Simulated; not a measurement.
# La: a line through an energy map

Aim: follow the energy of La (P6_3/mmc, No. 194; 4 atoms in the cell) along one coordinate, lattice constant a (and b), with the other held at lattice constant c = 11.711 Å.

Computed with an electronic-structure code (DFT PBEsol, scalar-relativistic, plane waves, PAW, unless a step's input says otherwise).

72 further runs of the same task are left out: 72 set aside as unsound or not needed.

## 1. The structure to begin with

The structure is hexagonal, space group P6_3/mmc (No. 194). The conventional cell has a = 3.661 Å, b = 3.661 Å, c = 11.711 Å, α = 90.00°, β = 90.00°, γ = 120.00°. Around La (site symmetry -3m) lie 12 La at 3.61 to 3.66 Å. La (site symmetry -6m2) has 12 La at 3.61 to 3.66 Å as nearest neighbours.

Structure file:

```xyz
4
Lattice="3.6613 0.0000 0.0000 -1.8306 3.1707 0.0000 0.0000 0.0000 11.7108" Properties=species:S:1:pos:R:3 pbc="T T T"
La    0.0000    0.0000    0.0000
La    0.0000    0.0000    5.8554
La    0.0000    2.1138    2.9277
La    1.8306    1.0569    8.7831
```

This cell was relaxed beforehand with the same method: volume 33.99 Å³/atom, gap on the mesh none (metal).

## 2. The scan

The energy is mapped over the lattice constants a and c of the conventional cell.

The axes are (1) lattice constant a (and b): 11 values from 3.478 to 3.844 Å; (2) lattice constant c: 11 values from 10.306 to 13.116 Å.

Nothing else is relaxed (symmetry fixes all fractional coordinates). Energies count from the relaxed crystal. Points are written as (first, second).

## 3. Point (3.478 Å, 11.711 Å)

Input file input.yaml:

```yaml
crystal:
  lattice:
    - [3.4782, 0.0, 0.0]
    - [-1.7391, 3.0122095595, 0.0]
    - [0.0, 0.0, 11.7108379461]
  atoms:
    - { symbol: La, position: [0.0, 0.0, 0.0] }
    - { symbol: La, position: [0.0, 0.0, 0.5] }
    - { symbol: La, position: [0.3333333333, 0.6666666667, 0.25] }
    - { symbol: La, position: [0.6666666667, 0.3333333333, 0.75] }
basis:
  ecutwfc: 420
kpoints:
  mp_grid: { grid: [12, 12, 4] }
hamiltonian:
  xc: pbesol
scf:
  occupations: { method: gaussian, width: 0.15 }
output:
  forces: true
  stress: true
  eigenvalues: true
```

On the command line:

```bash
> dft run input.yaml --threads 4 --pin off --max-ram 10240MiB --backend cpu --events-out ev --progress --plain --runs-dir out
```

What it wrote, shortened:

```text
Warning: RAYON_NUM_THREADS=4 ignored (pool sized by the plan → 4); use --threads N
[...]
Pseudopotentials: kind: paw
Pseudopotential: La, paw, valence charge 11, recommended cutoff 420 eV (normal), La.paw
Functional definition: PBEsol
[...]
Crystal: 4 atoms, lattice volume = 122.695 Å³
Basis set: ecut = 420 eV, 2385 PW (Γ), exchange–correlation on 48×48×160 points (8 copies of the dense FFT grid, shifted against one another)
Bands: 27, of which v1, the nominal top of the filled ones, is band 22 counted from 1 (21 counted from 0)
Symmetry: 24 space group operations
Space group: P63/mmc (ITA 194), of the structure as read, at distance tolerance 5.0e-5 Å
k-points: 57 of 576
[...]
SCF iter   1: F=—  HF=-24644.984269 eV  |F-HF|=—  |Δ(HF+E_count)|=         —  Δρ=5.08e-3  dr2=3.34e-2  ethr=1.77e-3  ⟨swp⟩=5.0  Hψ=7066  notcnv=0
[...]
SCF iter   7: F=-24644.975214 eV  HF=-24644.975214 eV  |F-HF|=2.25e-8  |Δ(HF+E_count)|=   1.69e-8  Δρ=4.53e-6  dr2=3.75e-8  ethr=2.27e-10  ⟨swp⟩=9.6  Hψ=7267  notcnv=0
[...]
SCF converged after 7 iterations
Free energy (F): -24644.975214 eV
[...]
E sigma→0 (E₀):  -24644.941571 eV
Entropy (-TS):   -0.067285 eV (-16.821 meV/atom)
Fermi energy:    13.568272 eV
[...]
--- Forces (eV/Å), atoms counted from 1 ---
  atom   1  La    -0.00000000    -0.00000000     0.00000000
  atom   2  La    -0.00000000     0.00000000     0.00000000
  atom   3  La    -0.00000000     0.00000000     0.00000000
  atom   4  La     0.00000000    -0.00000000     0.00000000
[...]
--- Stress (GPa, compression-positive) ---
        4.483145       0.000000      -0.000000
        0.000000       4.483145      -0.000000
       -0.000000      -0.000000       0.998009
  P = ⅓ Tr σ = 3.3214 GPa (33.214 kbar)
--- Band table (eV; the first three rows and the last of 57) ---
  k-point 0: bands = ["-19.1317", "-18.9569", "-18.9506", "-18.7654", "-3.8780", "-2.8546", "-2.8492", "-1.7659", "-1.7659", "-1.6413", "-1.6413", "-1.6371", "-1.6371", "-1.6314", "-1.5081", "-1.5081", "10.5685", "11.6501", "11.8789", "11.9027", "14.2013", "14.3433", "14.6309", "14.8805", [...]
[...]
```

Run time: 3.8 s. Hardware: 4 threads of Intel Xeon at 2.70GHz, shared host; peak memory 0.56 GiB.

On the map this point reads 42 meV/atom.

## 4. Grid point (3.515 Å, 11.711 Å)

Edit input.yaml of step 3 so:

```diff
@@ -2,4 +2,4 @@
   lattice:
-    - [3.4782, 0.0, 0.0]
-    - [-1.7391, 3.0122095595, 0.0]
+    - [3.5148, 0.0, 0.0]
+    - [-1.7574, 3.0439060892, 0.0]
     - [0.0, 0.0, 11.7108379461]
```

On the command line:

```bash
> dft run input.yaml --threads 4 --pin off --max-ram 10240MiB --backend cpu --events-out ev --progress --plain --runs-dir out
```

What it wrote, shortened:

```text
Warning: RAYON_NUM_THREADS=4 ignored (pool sized by the plan → 4); use --threads N
[...]
[... 3 set-up lines as earlier in the session ...]
[...]
Crystal: 4 atoms, lattice volume = 125.291 Å³
Basis set: ecut = 420 eV, 2433 PW (Γ), exchange–correlation on 48×48×160 points (8 copies of the dense FFT grid, shifted against one another)
Bands: 27, of which v1, the nominal top of the filled ones, is band 22 counted from 1 (21 counted from 0)
[... 2 set-up lines as earlier in the session ...]
k-points: 57 of 576
[...]
SCF iter   1: F=—  HF=-24645.047517 eV  |F-HF|=—  |Δ(HF+E_count)|=         —  Δρ=4.95e-3  dr2=3.30e-2  ethr=1.77e-3  ⟨swp⟩=5.2  Hψ=7161  notcnv=0
[...]
SCF iter   7: F=-24645.039114 eV  HF=-24645.039114 eV  |F-HF|=7.59e-9  |Δ(HF+E_count)|=   2.03e-8  Δρ=2.83e-6  dr2=1.45e-8  ethr=2.27e-10  ⟨swp⟩=6.0  Hψ=5511  notcnv=0
[...]
SCF converged after 7 iterations
Free energy (F): -24645.039114 eV
[...]
E sigma→0 (E₀):  -24645.005887 eV
Entropy (-TS):   -0.066454 eV (-16.614 meV/atom)
Fermi energy:    13.256099 eV
[...]
--- Forces (eV/Å), atoms counted from 1 ---
  atom   1  La     0.00000000     0.00000000     0.00000000
  atom   2  La    -0.00000000    -0.00000000     0.00000000
  atom   3  La     0.00000000    -0.00000000     0.00000000
  atom   4  La     0.00000000     0.00000000     0.00000000
[...]
--- Stress (GPa, compression-positive) ---
        3.418868       0.000000       0.000000
        0.000000       3.418868       0.000000
        0.000000       0.000000       0.806319
  P = ⅓ Tr σ = 2.5480 GPa (25.480 kbar)
--- Band table (eV; the first three rows and the last of 57) ---
[... band rows left out ...]
[...]
```

Run time: 4.4 s. Hardware: 4 threads of Intel Xeon at 2.70GHz, shared host; peak memory 0.56 GiB.

Energy on the map's scale: 26 meV/atom.

## 5. The run at (3.551 Å, 11.711 Å)

Edit input.yaml of step 4 so:

```diff
@@ -2,4 +2,4 @@
   lattice:
-    - [3.5148, 0.0, 0.0]
-    - [-1.7574, 3.0439060892, 0.0]
+    - [3.5514, 0.0, 0.0]
+    - [-1.7757, 3.075602619, 0.0]
     - [0.0, 0.0, 11.7108379461]
```

On the command line:

```bash
> dft run input.yaml --threads 4 --pin off --max-ram 10240MiB --backend cpu --events-out ev --progress --plain --runs-dir out
```

What it wrote, shortened:

```text
[...]
SCF converged after 7 iterations
Free energy (F): -24645.086850 eV
[...]
E sigma→0 (E₀):  -24645.053525 eV
Entropy (-TS):   -0.066650 eV (-16.663 meV/atom)
Fermi energy:    12.952552 eV
[...]
--- Forces (eV/Å), atoms counted from 1 ---
  atom   1  La     0.00000000    -0.00000000     0.00000000
  atom   2  La     0.00000000    -0.00000000     0.00000000
  atom   3  La     0.00000000    -0.00000000     0.00000000
  atom   4  La     0.00000000     0.00000000     0.00000000
[...]
--- Stress (GPa, compression-positive) ---
        2.428014       0.000000      -0.000000
        0.000000       2.428014       0.000000
       -0.000000       0.000000       0.644384
  P = ⅓ Tr σ = 1.8335 GPa (18.335 kbar)
--- Band table (eV; the first three rows and the last of 57) ---
  k-point 0: bands = ["-19.7630", "-19.6023", "-19.5937", "-19.4241", "-4.4363", "-3.4819", "-3.4751", "-2.5646", "-2.5646", "-2.4418", "-2.4418", "-2.4353", "-2.4353", "-2.3488", "-2.3080", "-2.3080", "9.8657", "11.0275", "11.2003", "11.2226", "13.5503", "13.6952", "14.1299", "14.2558", [...]
[...]
```

Run time: 4 s. Hardware: 4 threads of Intel Xeon at 2.70GHz, shared host; peak memory 0.57 GiB.

Energy on the map's scale: 14 meV/atom.

## 6. The run at (3.588 Å, 11.711 Å)

Edit input.yaml of step 5 so:

```diff
@@ -2,4 +2,4 @@
   lattice:
-    - [3.5514, 0.0, 0.0]
-    - [-1.7757, 3.075602619, 0.0]
+    - [3.588, 0.0, 0.0]
+    - [-1.794, 3.1072991488, 0.0]
     - [0.0, 0.0, 11.7108379461]
```

On the command line:

```bash
> dft run input.yaml --threads 4 --pin off --max-ram 10240MiB --backend cpu --events-out ev --progress --plain --runs-dir out
```

What it wrote, shortened:

```text
Warning: RAYON_NUM_THREADS=4 ignored (pool sized by the plan → 4); use --threads N
[...]
[... 3 set-up lines as earlier in the session ...]
[...]
Crystal: 4 atoms, lattice volume = 130.564 Å³
Basis set: ecut = 420 eV, 2517 PW (Γ), exchange–correlation on 48×48×160 points (8 copies of the dense FFT grid, shifted against one another)
Bands: 27, of which v1, the nominal top of the filled ones, is band 22 counted from 1 (21 counted from 0)
[... 1 set-up line as earlier in the session ...]
Space group: P63/mmc (ITA 194), of the structure as read, at distance tolerance 5.1e-5 Å
k-points: 57 of 576
[...]
SCF iter   1: F=—  HF=-24645.127619 eV  |F-HF|=—  |Δ(HF+E_count)|=         —  Δρ=4.65e-3  dr2=3.09e-2  ethr=1.77e-3  ⟨swp⟩=5.5  Hψ=7187  notcnv=0
[...]
SCF iter   7: F=-24645.119347 eV  HF=-24645.119347 eV  |F-HF|=3.79e-9  |Δ(HF+E_count)|=   1.26e-8  Δρ=2.28e-6  dr2=8.79e-9  ethr=2.27e-10  ⟨swp⟩=9.9  Hψ=7354  notcnv=0
[...]
SCF converged after 7 iterations
Free energy (F): -24645.119347 eV
[...]
E sigma→0 (E₀):  -24645.085622 eV
Entropy (-TS):   -0.067451 eV (-16.863 meV/atom)
Fermi energy:    12.657019 eV
[...]
--- Forces (eV/Å), atoms counted from 1 ---
  atom   1  La     0.00000000    -0.00000000    -0.00000000
  atom   2  La    -0.00000000     0.00000000     0.00000000
  atom   3  La     0.00000000    -0.00000000     0.00000000
  atom   4  La     0.00000000     0.00000000     0.00000000
[...]
--- Stress (GPa, compression-positive) ---
        1.516785      -0.000000      -0.000000
        0.000000       1.516785       0.000000
       -0.000000       0.000000       0.493651
  P = ⅓ Tr σ = 1.1757 GPa (11.757 kbar)
--- Band table (eV; the first three rows and the last of 57) ---
[... band rows left out ...]
[...]
```

It took 4.1 s on 4 threads of Intel Xeon at 2.70GHz, shared host; peak memory 0.57 GiB.

That is 6 meV/atom from the zero.

## 7. Grid point (3.625 Å, 11.711 Å)

Edit input.yaml of step 6 so:

```diff
@@ -2,4 +2,4 @@
   lattice:
-    - [3.588, 0.0, 0.0]
-    - [-1.794, 3.1072991488, 0.0]
+    - [3.6247, 0.0, 0.0]
+    - [-1.81235, 3.1390822811, 0.0]
     - [0.0, 0.0, 11.7108379461]
```

On the command line:

```bash
> dft run input.yaml --threads 4 --pin off --max-ram 10240MiB --backend cpu --events-out ev --progress --plain --runs-dir out
```

What it wrote, shortened:

```text
[...]
SCF converged after 7 iterations
Free energy (F): -24645.137650 eV
[...]
E sigma→0 (E₀):  -24645.103386 eV
Entropy (-TS):   -0.068528 eV (-17.132 meV/atom)
Fermi energy:    12.368255 eV
[...]
--- Forces (eV/Å), atoms counted from 1 ---
  atom   1  La    -0.00000000     0.00000000     0.00000000
  atom   2  La    -0.00000000    -0.00000000     0.00000000
  atom   3  La     0.00000000     0.00000000     0.00000000
  atom   4  La    -0.00000000    -0.00000000     0.00000000
[...]
--- Stress (GPa, compression-positive) ---
        0.682593      -0.000000       0.000000
        0.000000       0.682593       0.000000
        0.000000       0.000000       0.342457
  P = ⅓ Tr σ = 0.5692 GPa (5.692 kbar)
--- Band table (eV; the first three rows and the last of 57) ---
  k-point 0: bands = ["-20.3741", "-20.2264", "-20.2164", "-20.0611", "-4.9744", "-4.0860", "-4.0779", "-3.3152", "-3.3152", "-3.1936", "-3.1936", "-3.1864", "-3.1864", "-3.0605", "-3.0605", "-3.0379", "9.2157", "10.4545", "10.5724", "10.5913", "12.9408", "13.0906", "13.6241", "13.6474", [...]
[...]
```

Run time: 4.3 s. Hardware: 4 threads of Intel Xeon at 2.70GHz, shared host; peak memory 0.58 GiB.

On the map this point reads 1.3 meV/atom.

## 8. A further run, with the input changed

Edit input.yaml of step 7 so:

```diff
@@ -18,5 +18,7 @@
   occupations: { method: gaussian, width: 0.15 }
+  mixing: { algorithm: anderson, beta: 1.5, ndim: 1, preconditioner: none }
+  max_iter: 75
 output:
   forces: true
+  eigenvalues: true
   stress: true
-  eigenvalues: true
```

On the command line:

```bash
> dft run input.yaml --threads 4 --pin off --max-ram 10240MiB --backend cpu --events-out ev --progress --plain --runs-dir out
```

What it wrote:

```text
Error: invalid value for `scf.mixing.beta`: must be finite and in (0, 1]; got 1.5
```

It took 0.05 s on 4 threads of Intel Xeon at 2.70GHz, shared host; peak memory 0.038 GiB.

## 9. Diagnosis

The program refused the input before any cycle. Its message: «invalid value for `scf.mixing.beta`: must be finite and in (0, 1]; got 1.5»

The suspect setting: scf.mixing.beta is 1.5. The number typed is not permitted for that setting.

Remedy: delete scf.mixing.beta (the default then holds).

(Part 1 of 2 ends here.)
